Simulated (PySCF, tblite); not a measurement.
# AlH4O4−: changes of charge

What do calculations give for the changes of charge of AlH4O4− (`[OH][Al-]([OH])([OH])[OH]`)?

Computed with tblite 0.8.0 and PySCF 2.14.0 and routines of our own; the level stands in each step. Atoms count from 0.

### Step 1. The system as given

9 atoms, charge -1, multiplicity 1; geometry from: start built from the parent or by distance geometry.

### Step 2. Relaxing the molecule with GFN2-xTB

The job: settings as JSON, then the geometry in Å.

```
{"job": {"kind": "relax", "xc": "GFN2-xTB", "basis": "xTB"}, "charge": -1, "multiplicity": 1}
Al     0.019200    -0.007900    -0.003000
O     -0.044100     0.075400     1.726900
H     -0.841200     0.256000     2.173600
O      1.677900     0.011100    -0.510600
H      2.276200     0.608300    -0.079300
O     -0.918600     1.368600    -0.594900
H     -1.163400     1.400300    -1.508300
O     -0.723100    -1.432200    -0.657800
H     -0.255900    -2.267600    -0.597000
```

Launch:

```bash
> OMP_NUM_THREADS=1 python redox_run.py task.json out
```

The driver reads the jobs from task.json and runs them one after another.

What it wrote:

```text
step      E/eV     max force
  0    -538.81025    0.807
  1    -538.82372    0.487
  2    -538.82812    0.182
  3    -538.82949    0.090
  4    -538.82978    0.057
  5    -538.83008    0.058
  6    -538.83024    0.034
  7    -538.83031    0.027
  8    -538.83035    0.019
  9    -538.83039    0.023
 10    -538.83042    0.015
 11    -538.83042    0.008
```

Relaxation path:

| step | energy from step 0 (eV) | largest force (eV/Å) |
| --- | --- | --- |
| 0 | 0.0000 | 0.8074 |
| 1 | -0.0135 | 0.4866 |
| 2 | -0.0179 | 0.1820 |
| 3 | -0.0192 | 0.0904 |
| 4 | -0.0195 | 0.0567 |
| 5 | -0.0198 | 0.0581 |
| 6 | -0.0200 | 0.0341 |
| 7 | -0.0201 | 0.0269 |
| 8 | -0.0201 | 0.0190 |
| 9 | -0.0201 | 0.0228 |
| 10 | -0.0202 | 0.0151 |
| 11 | -0.0202 | 0.0081 |

Close pairs (by a distance rule), those that changed most:

| bond | before (Å) | after (Å) | change (Å) |
| --- | --- | --- | --- |
| Al0–O5 | 1.768 | 1.749 | -0.019 |
| Al0–O1 | 1.733 | 1.749 | +0.016 |
| O1–H2 | 0.931 | 0.947 | +0.016 |
| Al0–O7 | 1.734 | 1.749 | +0.015 |
| Al0–O3 | 1.735 | 1.749 | +0.014 |
| O7–H8 | 0.959 | 0.947 | -0.012 |
| O3–H4 | 0.949 | 0.947 | -0.002 |
| O5–H6 | 0.946 | 0.947 | +0.001 |

The final coordinates are the input of the step that follows.

### Step 3. Harmonic vibrations with GFN2-xTB

The job: settings as JSON, then the geometry in Å.

```
{"job": {"kind": "ir", "xc": "GFN2-xTB", "basis": "xTB"}, "charge": -1, "multiplicity": 1}
Al     0.002961     0.001460    -0.007322
O     -0.024330     0.074523     1.740324
H     -0.847158     0.257469     2.172151
O      1.679980     0.010489    -0.503577
H      2.278168     0.610573    -0.080445
O     -0.916203     1.367494    -0.596376
H     -1.162623     1.399370    -1.510249
O     -0.726666    -1.444909    -0.667113
H     -0.257005    -2.264492    -0.597753
```

What it wrote:

```text
mode    cm-1     km/mol
  1     148.7     76.72
  2     150.4      0.63
  3     195.2     54.18
  4     197.7     53.58
  5     213.5     35.46
  6     213.7     36.43
  7     235.7      9.97
  8     264.4      0.09
  9     303.8    236.16
 10     438.1      0.61
 11     458.2     74.69
 12     482.0    271.32
 13     484.1    272.54
 14     547.2      0.01
 15     659.1    190.34
 16     679.1    300.11
 17     680.2    299.29
 18    3767.7      0.08
 19    3772.2      6.96
 20    3772.9      7.05
 21    3773.3      6.97
ZPE 128.223  H(298)-E 155.094  G(298)-E 45.612 kJ/mol  S 367.21 J/(mol K)
```

Which atoms move in the most intense modes:

| cm⁻¹ | km/mol | atoms |
| --- | --- | --- |
| 149 | 76.7 | O1 15 %, O7 15 %, O5 15 %, O3 15 % |
| 304 | 236.2 | O7 16 %, O1 16 %, O5 15 %, O3 15 % |
| 458 | 74.7 | H8 18 %, H2 16 %, H6 13 %, H4 12 % |
| 482 | 271.3 | H4 30 %, H6 27 %, O7 11 %, O1 11 % |
| 484 | 272.5 | H2 29 %, H8 28 %, O3 12 %, O5 11 % |
| 659 | 190.3 | Al0 47 %, O3 11 %, O1 10 %, O5 10 % |
| 679 | 300.1 | Al0 52 %, O7 19 %, O1 18 % |
| 680 | 299.3 | Al0 51 %, O5 19 %, O3 18 % |

### Step 4. Relaxing the molecule at BP86-D3(BJ)/ma-def2-SVP

The job, as its differences from that of step 3:

```diff
@@ -1,2 +1,2 @@
-{"job": {"kind": "ir", "xc": "GFN2-xTB", "basis": "xTB"}, "charge": -1, "multiplicity": 1}
+{"job": {"xc": "BP86", "basis": "ma-def2-SVP", "d3": "d3bj", "grid": 1, "kind": "geom"}, "charge": -1, "multiplicity": 1}
 Al     0.002961     0.001460    -0.007322
```

What it wrote:

```text
step   0  E = -545.75560718  max force = 0.022539
step   1  E = -545.76250283  max force = 0.004188
step   2  E = -545.76285354  max force = 0.000627
step   3  E = -545.76303090  max force = 0.001318
step   4  E = -545.76334122  max force = 0.003963
step   5  E = -545.76353428  max force = 0.003251
step   6  E = -545.76366206  max force = 0.000315
step   7  E = -545.76366499  max force = 0.000084
optimisation converged
```

It took 36 s on 1 thread of Arm Neoverse V1, shared host; peak memory 0.4 GiB.

Along the way:

| step | energy from step 0 (eV) | largest force component (eV/Å) |
| --- | --- | --- |
| 0 | 0.0000 | 1.1590 |
| 1 | -0.1876 | 0.2154 |
| 2 | -0.1972 | 0.0322 |
| 3 | -0.2020 | 0.0678 |
| 4 | -0.2105 | 0.2038 |
| 5 | -0.2157 | 0.1672 |
| 6 | -0.2192 | 0.0162 |
| 7 | -0.2193 | 0.0043 |

Close pairs (by a distance rule), those that changed most:

| bond | before (Å) | after (Å) | change (Å) |
| --- | --- | --- | --- |
| Al0–O5 | 1.749 | 1.805 | +0.056 |
| Al0–O3 | 1.749 | 1.805 | +0.056 |
| Al0–O7 | 1.749 | 1.804 | +0.055 |
| Al0–O1 | 1.749 | 1.804 | +0.054 |
| O1–H2 | 0.947 | 0.973 | +0.025 |
| O5–H6 | 0.947 | 0.972 | +0.025 |
| O3–H4 | 0.947 | 0.972 | +0.025 |
| O7–H8 | 0.947 | 0.972 | +0.025 |

The end geometry stands in the next job.

| at the end point | value |
| --- | --- |
| point group (found at 0.08 Å tolerance) | S4 |
| rotational constants (GHz, main isotopes) | 3.495, 3.475, 2.967 |

### Step 5. Single point (AlH₄O₄−): PBE0-D3(BJ)/ma-def2-SVP

Geometry: BP86-D3(BJ)/ma-def2-SVP.

The job: settings as JSON, then the geometry in Å.

```
{"job": {"kind": "sp", "xc": "PBE0", "basis": "ma-def2-SVP", "d3": "d3bj", "grid": 2}, "charge": -1, "multiplicity": 1}
Al     0.001395    -0.001249    -0.002780
O     -0.052256     0.152640     1.793533
H     -0.842494     0.648205     2.068769
O      1.753791    -0.044652    -0.432025
H      2.284889     0.393188     0.254939
O     -0.989896     1.372511    -0.625944
H     -1.421508     1.132171    -1.463586
O     -0.703369    -1.487963    -0.742702
H     -0.008772    -2.150090    -0.899864
```

What it wrote:

```text
coarse grid: 8448 points
cycle   1  E = -544.8220524704  dE =  2.054e-01  |g| = 1.384e+00  |ddm| = 3.184e+00
cycle   2  E = -544.0877944512  dE =  7.343e-01  |g| = 2.351e+00  |ddm| = 3.460e+00
cycle   3  E = -545.2032463806  dE = -1.115e+00  |g| = 6.542e-02  |ddm| = 2.400e+00
cycle   4  E = -545.2042393080  dE = -9.929e-04  |g| = 1.048e-02  |ddm| = 1.051e-01
cycle   5  E = -545.2042570802  dE = -1.777e-05  |g| = 2.448e-03  |ddm| = 1.517e-02
cycle   6  E = -545.2042573686  dE = -2.884e-07  |g| = 2.129e-03  |ddm| = 3.823e-03
final grid: 78216 points
cycle   7  E = -545.2968132482  dE = -1.684e-05  |g| = 8.608e-03  |ddm| = 2.816e-02
cycle   8  E = -545.2967923384  dE =  2.091e-05  |g| = 1.364e-02  |ddm| = 1.603e-02
cycle   9  E = -545.2968271143  dE = -3.478e-05  |g| = 3.677e-04  |ddm| = 1.016e-02
cycle  10  E = -545.2968271272  dE = -1.291e-08  |g| = 2.769e-04  |ddm| = 5.950e-04
cycle  11  E = -545.2968271417  dE = -1.450e-08  |g| = 3.160e-05  |ddm| = 2.190e-04
cycle  12  E = -545.2968271419  dE = -2.343e-10  |g| = 4.282e-06  |ddm| = 7.353e-05
converged SCF energy = -545.2968271419
```

It took 5.7 s on 1 thread of Arm Neoverse V1, shared host; peak memory 0.53 GiB.

The fields below are evaluated on a grid from the run's orbitals.

Frontier orbitals at PBE0/ma-def2-SVP, with the share of their density that lies nearest to each atom:

| orbital | energy (eV) | lies on |
| --- | --- | --- |
| HOMO | -3.12 | O1, O7 about 32 % each; O3, O5 about 13 % each |
| LUMO | 3.16 | H2, H4, H8 about 17 % each; H6 14 %; O1, O3, O7 about 9 % each |

ELF in a plane through or near 4 of the atoms.

Ten even steps from ' ' (0.00) to '@' (0.96):
```
                                                        
                                                        
                                                        
                  ..::::..                              
              ..::==**++==::                            
              ..--**%%%%##==..                          
            --==++##%%@@%%**..                          
          ==%%@@@@%%::++####::                          
          ==%%@@@@%%##%%@@##::                          
          ..**####++++****::  ..::..                    
                    ::::..  ::++##++++**##**..          
                          ::##@@%%%%%%@@@@%%++          
                          ::####..--%%@@@@%%==          
                          ..**%%%%%%##++==--            
                          ..++##%%%%++--..              
                            ::==****==::..              
                              ..::::..                  
                                                        
                                                        
                                                        
```
The map spans 9.0 Å across and 9.0 Å up, centred on the molecule. Atoms in the plane (x, y in Å): O1 (-1.0, 1.2), H2 (-1.9, 0.9), O7 (1.0, -1.2), H8 (1.9, -0.9).

On the surface of density 0.002 e/bohr³ the electrostatic potential runs from -5.82 V near O1 to -2.26 V near H6.

### Step 6. Single point (AlH4O4 radical): PBE0-D3(BJ)/ma-def2-SVP

Geometry: BP86-D3(BJ)/ma-def2-SVP, that of another charge or spin state.

The job, as its differences from that of step 5:

```diff
@@ -1,2 +1,2 @@
-{"job": {"kind": "sp", "xc": "PBE0", "basis": "ma-def2-SVP", "d3": "d3bj", "grid": 2}, "charge": -1, "multiplicity": 1}
+{"job": {"kind": "sp", "xc": "PBE0", "basis": "ma-def2-SVP", "d3": "d3bj", "grid": 2}, "charge": 0, "multiplicity": 2}
 Al     0.001395    -0.001249    -0.002780
```

What it wrote:

```text
final grid: 78216 points
cycle   1  E = -545.1091093979  dE =  1.663e-08  |g| = 2.013e-04  |ddm| = 2.487e-04
cycle   2  E = -545.1091091321  dE =  2.658e-07  |g| = 8.009e-04  |ddm| = 9.989e-04
cycle   3  E = -545.1091094163  dE = -2.843e-07  |g| = 3.411e-05  |ddm| = 7.776e-04
cycle   4  E = -545.1091094168  dE = -4.437e-10  |g| = 1.764e-05  |ddm| = 3.816e-05
converged SCF energy = -545.1091094168
```

Run time: 43 s. Hardware: 1 thread of Arm Neoverse V1, shared host; peak memory 0.55 GiB.

### Step 7. Geometry optimisation with GFN2-xTB

This step treats AlH4O4 radical, labelled `[OH][Al-]([OH])([OH])[OH+]` (the label fixes atoms and charge, not where charge and spin sit).

The job: settings as JSON, then the geometry in Å.

```
{"job": {"kind": "relax", "xc": "GFN2-xTB", "basis": "xTB"}, "charge": 0, "multiplicity": 2}
Al     0.017600    -0.007400    -0.008100
O     -0.063000     0.161300     1.770500
H     -0.825000     0.640600     2.072000
O      1.751300    -0.030000    -0.452600
H      2.281700     0.389300     0.266300
O     -1.000900     1.370800    -0.634700
H     -1.421100     1.138000    -1.474600
O     -0.691900    -1.478900    -0.737700
H      0.000200    -2.156900    -0.901100
```

What it wrote:

```text
step      E/eV     max force
  0    -529.52000    1.703
  1    -529.65523    1.244
  2    -529.79101    1.148
  3    -529.86930    0.531
  4    -529.87979    0.350
  5    -529.89723    0.463
  6    -529.95370    0.626
  7    -529.99711    0.644
  8    -530.02765    0.613
  9    -530.05954    0.255
 10    -530.06471    0.178
 11    -530.06819    0.180
 12    -530.07112    0.124
 13    -530.07297    0.129
 14    -530.07360    0.149
 15    -530.07490    0.115
 16    -530.07617    0.129
 17    -530.07980    0.179
 18    -530.08188    0.169
 19    -530.08299    0.105
 20    -530.08388    0.066
 21    -530.08430    0.079
 22    -530.08541    0.174
 23    -530.08716    0.255
 24    -530.09062    0.321
 25    -530.09527    0.301
 26    -530.09959    0.165
 27    -530.10095    0.224
 28    -530.10213    0.181
 29    -530.10304    0.112
 30    -530.10442    0.138
 31    -530.10605    0.162
 32    -530.10817    0.140
 33    -530.10991    0.099
 34    -530.11046    0.042
 35    -530.11057    0.036
 36    -530.11069    0.054
 37    -530.11085    0.053
 38    -530.11102    0.050
 39    -530.11111    0.020
 40    -530.11113    0.015
 41    -530.11114    0.008
```

Step by step: (not every step is listed)

| step | energy from step 0 (eV) | largest force (eV/Å) |
| --- | --- | --- |
| 0 | 0.0000 | 1.7028 |
| 1 | -0.1352 | 1.2444 |
| 2 | -0.2710 | 1.1484 |
| 3 | -0.3493 | 0.5306 |
| 4 | -0.3598 | 0.3496 |
| 5 | -0.3772 | 0.4626 |
| 6 | -0.4337 | 0.6264 |
| 7 | -0.4771 | 0.6440 |
| 8 | -0.5077 | 0.6131 |
| 10 | -0.5447 | 0.1777 |
| 12 | -0.5511 | 0.1240 |
| 14 | -0.5536 | 0.1492 |
| 16 | -0.5562 | 0.1293 |
| 18 | -0.5619 | 0.1689 |
| 20 | -0.5639 | 0.0661 |
| 22 | -0.5654 | 0.1736 |
| 24 | -0.5706 | 0.3210 |
| 26 | -0.5796 | 0.1651 |
| 28 | -0.5821 | 0.1807 |
| 30 | -0.5844 | 0.1377 |
| 32 | -0.5882 | 0.1396 |
| 34 | -0.5905 | 0.0422 |
| 36 | -0.5907 | 0.0538 |
| 37 | -0.5909 | 0.0530 |
| 38 | -0.5910 | 0.0500 |
| 39 | -0.5911 | 0.0197 |
| 40 | -0.5911 | 0.0149 |
| 41 | -0.5911 | 0.0083 |

Distances of close pairs at the start and the end, largest changes first:

| bond | before (Å) | after (Å) | change (Å) |
| --- | --- | --- | --- |
| Al0–O5 | 1.825 | 1.704 | -0.121 |
| Al0–O3 | 1.790 | 1.703 | -0.087 |
| Al0–O7 | 1.789 | 1.704 | -0.086 |
| Al0–O1 | 1.788 | 1.704 | -0.084 |
| O3–H4 | 0.987 | 0.946 | -0.041 |
| O7–H8 | 0.983 | 0.946 | -0.036 |
| O5–H6 | 0.968 | 0.946 | -0.021 |
| O1–H2 | 0.949 | 0.946 | -0.003 |

The final coordinates are the input of the step that follows.

### Step 8. Vibrational analysis with GFN2-xTB

The job: settings as JSON, then the geometry in Å.

```
{"job": {"kind": "ir", "xc": "GFN2-xTB", "basis": "xTB"}, "charge": 0, "multiplicity": 2}
Al     0.008398     0.003937    -0.011902
O     -0.279297     0.094573     1.665503
H     -0.905025     0.279776     2.350922
O      1.668610     0.205583    -0.334454
H      2.480703     0.633251    -0.103842
O     -0.846993     1.238267    -0.816201
H     -1.247472     1.533953    -1.620944
O     -0.515956    -1.522651    -0.556823
H     -0.314066    -2.439939    -0.672279
```

What it wrote:

```text
mode    cm-1     km/mol
  1     137.8      0.07
  2     152.0     17.82
  3     169.1     79.57
  4     170.4     79.16
  5     178.2      9.22
  6     222.7     29.14
  7     224.1     29.03
  8     238.6    262.06
  9     271.6      0.12
 10     301.2      2.83
 11     303.7     54.08
 12     314.0    308.88
 13     315.4    306.46
 14     604.1      0.00
 15     696.4     10.91
 16     698.2     10.89
 17     712.0      5.44
 18    3767.5    179.30
 19    3769.0    146.92
 20    3769.6    146.94
 21    3774.4      2.32
ZPE 124.352  H(298)-E 153.331  G(298)-E 37.743 kJ/mol  S 387.68 J/(mol K)
```

The strongest bands and the atoms that carry them (share of the mass-weighted mode):

| cm⁻¹ | km/mol | atoms |
| --- | --- | --- |
| 169 | 79.6 | H2 35 %, H8 34 % |
| 170 | 79.2 | H6 35 %, H4 33 % |
| 239 | 262.1 | H4 26 %, H8 24 %, H2 24 %, H6 22 % |
| 314 | 308.9 | H4 20 %, H6 19 %, O3 13 %, O5 12 % |
| 315 | 306.5 | H2 21 %, H8 17 %, O1 13 %, O7 12 % |
| 3768 | 179.3 | H2 42 %, H4 34 % |
| 3769 | 146.9 | H8 49 %, H2 34 % |
| 3770 | 146.9 | H6 53 %, H4 31 % |

### Step 9. Optimising the geometry at BP86-D3(BJ)/ma-def2-SVP

This step treats AlH4O4 radical, labelled `[OH][Al-]([OH])([OH])[OH+]` (the label fixes atoms and charge, not where charge and spin sit).

The job, as its differences from that of step 8:

```diff
@@ -1,2 +1,2 @@
-{"job": {"kind": "ir", "xc": "GFN2-xTB", "basis": "xTB"}, "charge": 0, "multiplicity": 2}
+{"job": {"xc": "BP86", "basis": "ma-def2-SVP", "d3": "d3bj", "grid": 1, "kind": "geom"}, "charge": 0, "multiplicity": 2}
 Al     0.008398     0.003937    -0.011902
```

What it wrote:

```text
step   0  E = -545.58802059  max force = 0.020079
step   1  E = -545.60279676  max force = 0.005558
step   2  E = -545.60672057  max force = 0.006286
step   3  E = -545.60761299  max force = 0.001649
step   4  E = -545.60802589  max force = 0.000888
step   5  E = -545.60813797  max force = 0.000824
step   6  E = -545.60815778  max force = 0.000272
step   7  E = -545.60816219  max force = 0.000398
step   8  E = -545.60816392  max force = 0.000436
step   9  E = -545.60817423  max force = 0.000256
optimisation converged
```

Run time: 97 s. Hardware: 1 thread of Arm Neoverse V1, shared host; peak memory 0.43 GiB.

Relaxation path:

| step | energy from step 0 (eV) | largest force component (eV/Å) |
| --- | --- | --- |
| 0 | 0.0000 | 1.0325 |
| 1 | -0.4021 | 0.2858 |
| 2 | -0.5089 | 0.3232 |
| 3 | -0.5331 | 0.0848 |
| 4 | -0.5444 | 0.0457 |
| 5 | -0.5474 | 0.0424 |
| 6 | -0.5480 | 0.0140 |
| 7 | -0.5481 | 0.0205 |
| 8 | -0.5481 | 0.0224 |
| 9 | -0.5484 | 0.0132 |

Close pairs (by a distance rule), those that changed most:

| bond | before (Å) | after (Å) | change (Å) |
| --- | --- | --- | --- |
| Al0–O3 | 1.703 | 1.785 | +0.081 |
| Al0–O5 | 1.704 | 1.782 | +0.078 |
| Al0–O7 | 1.704 | 1.782 | +0.078 |
| Al0–O1 | 1.704 | 1.779 | +0.075 |
| O3–H4 | 0.946 | 0.976 | +0.030 |
| O5–H6 | 0.946 | 0.976 | +0.030 |
| O7–H8 | 0.946 | 0.975 | +0.028 |
| O1–H2 | 0.946 | 0.974 | +0.028 |

The next job starts from the end point, and lists it.

| at the end point | value |
| --- | --- |
| point group (found at 0.08 Å tolerance) | C2 |
| rotational constants (GHz, main isotopes) | 3.510, 3.288, 3.242 |
| dipole moment (D) | 1.87 |
| ⟨S²⟩ | 0.753 |

### Step 10. Single point (AlH4O4−): PBE0-D3(BJ)/ma-def2-SVP

Geometry: BP86-D3(BJ)/ma-def2-SVP, that of another charge or spin state.

The job: settings as JSON, then the geometry in Å.

```
{"job": {"kind": "sp", "xc": "PBE0", "basis": "ma-def2-SVP", "d3": "d3bj", "grid": 2}, "charge": -1, "multiplicity": 1}
Al     0.035917     0.090890    -0.071232
O     -0.072947     0.087646     1.704921
H     -0.931592     0.065868     2.164605
O      1.763879     0.324258    -0.451003
H      2.384889     0.480935     0.285969
O     -0.913423     1.427102    -0.770039
H     -1.524888     1.237548    -1.506794
O     -0.559215    -1.402782    -0.839111
H     -0.172680    -2.268133    -0.611898
```

What it wrote:

```text
coarse grid: 8448 points
cycle   1  E = -544.8047898823  dE =  2.445e-01  |g| = 1.404e+00  |ddm| = 3.202e+00
cycle   2  E = -543.9831459971  dE =  8.216e-01  |g| = 2.443e+00  |ddm| = 4.057e+00
cycle   3  E = -545.1988317271  dE = -1.216e+00  |g| = 7.685e-02  |ddm| = 2.956e+00
cycle   4  E = -545.1998038510  dE = -9.721e-04  |g| = 4.976e-02  |ddm| = 1.420e-01
cycle   5  E = -545.2002298931  dE = -4.260e-04  |g| = 1.462e-02  |ddm| = 4.670e-02
cycle   6  E = -545.2002698550  dE = -3.996e-05  |g| = 1.373e-03  |ddm| = 1.349e-02
cycle   7  E = -545.2002702180  dE = -3.629e-07  |g| = 2.843e-04  |ddm| = 2.953e-03
final grid: 78216 points
cycle   8  E = -545.2929368057  dE = -1.930e-05  |g| = 7.425e-03  |ddm| = 2.428e-02
cycle   9  E = -545.2929224458  dE =  1.436e-05  |g| = 1.150e-02  |ddm| = 1.384e-02
cycle  10  E = -545.2929470753  dE = -2.463e-05  |g| = 1.715e-04  |ddm| = 9.011e-03
cycle  11  E = -545.2929470808  dE = -5.556e-09  |g| = 1.200e-04  |ddm| = 5.197e-04
cycle  12  E = -545.2929470834  dE = -2.519e-09  |g| = 4.764e-05  |ddm| = 1.684e-04
converged SCF energy = -545.2929470834
```

Run time: 2.9 s. Hardware: 1 thread of Arm Neoverse V1, shared host; peak memory 0.53 GiB.

### Step 11. Single point (AlH4O4 radical, [OH][Al-]([OH])([OH])[OH+]): PBE0-D3(BJ)/ma-def2-SVP

Geometry: BP86-D3(BJ)/ma-def2-SVP.

The job, as its differences from that of step 10:

```diff
@@ -1,2 +1,2 @@
-{"job": {"kind": "sp", "xc": "PBE0", "basis": "ma-def2-SVP", "d3": "d3bj", "grid": 2}, "charge": -1, "multiplicity": 1}
+{"job": {"kind": "sp", "xc": "PBE0", "basis": "ma-def2-SVP", "d3": "d3bj", "grid": 2}, "charge": 0, "multiplicity": 2}
 Al     0.035917     0.090890    -0.071232
```

What it wrote:

```text
final grid: 78216 points
cycle   1  E = -545.1199980358  dE =  1.374e-10  |g| = 6.832e-05  |ddm| = 1.079e-04
converged SCF energy = -545.1199980358
```

Wall time 63 s (1 thread of Arm Neoverse V1, shared host); peak memory 0.55 GiB.

### Step 12. Single point (AlH4O4−): PBE0-D3(BJ)/ma-def2-SVP in tetrahydrofuran

Geometry: BP86-D3(BJ)/ma-def2-SVP.

The job: settings as JSON, then the geometry in Å.

```
{"job": {"kind": "sp", "xc": "PBE0", "basis": "ma-def2-SVP", "d3": "d3bj", "grid": 2, "solvent": "tetrahydrofuran"}, "charge": -1, "multiplicity": 1}
Al     0.001395    -0.001249    -0.002780
O     -0.052256     0.152640     1.793533
H     -0.842494     0.648205     2.068769
O      1.753791    -0.044652    -0.432025
H      2.284889     0.393188     0.254939
O     -0.989896     1.372511    -0.625944
H     -1.421508     1.132171    -1.463586
O     -0.703369    -1.487963    -0.742702
H     -0.008772    -2.150090    -0.899864
```

What it wrote:

```text
final grid: 78216 points
cycle   1  E = -545.3867407444  dE = -1.272e-03  |g| = 3.506e-02  |ddm| = 3.346e-01
cycle   2  E = -545.3865316289  dE =  2.091e-04  |g| = 4.966e-02  |ddm| = 6.697e-02
cycle   3  E = -545.3869906947  dE = -4.591e-04  |g| = 3.514e-03  |ddm| = 3.515e-02
cycle   4  E = -545.3869933770  dE = -2.682e-06  |g| = 4.381e-04  |ddm| = 7.743e-03
cycle   5  E = -545.3869934422  dE = -6.518e-08  |g| = 8.223e-05  |ddm| = 1.650e-03
cycle   6  E = -545.3869934436  dE = -1.434e-09  |g| = 3.856e-05  |ddm| = 1.736e-04
converged SCF energy = -545.3869934436
```

Wall time 2.7 s (1 thread of Arm Neoverse V1, shared host); peak memory 0.57 GiB.

[end of part 1 of 2]
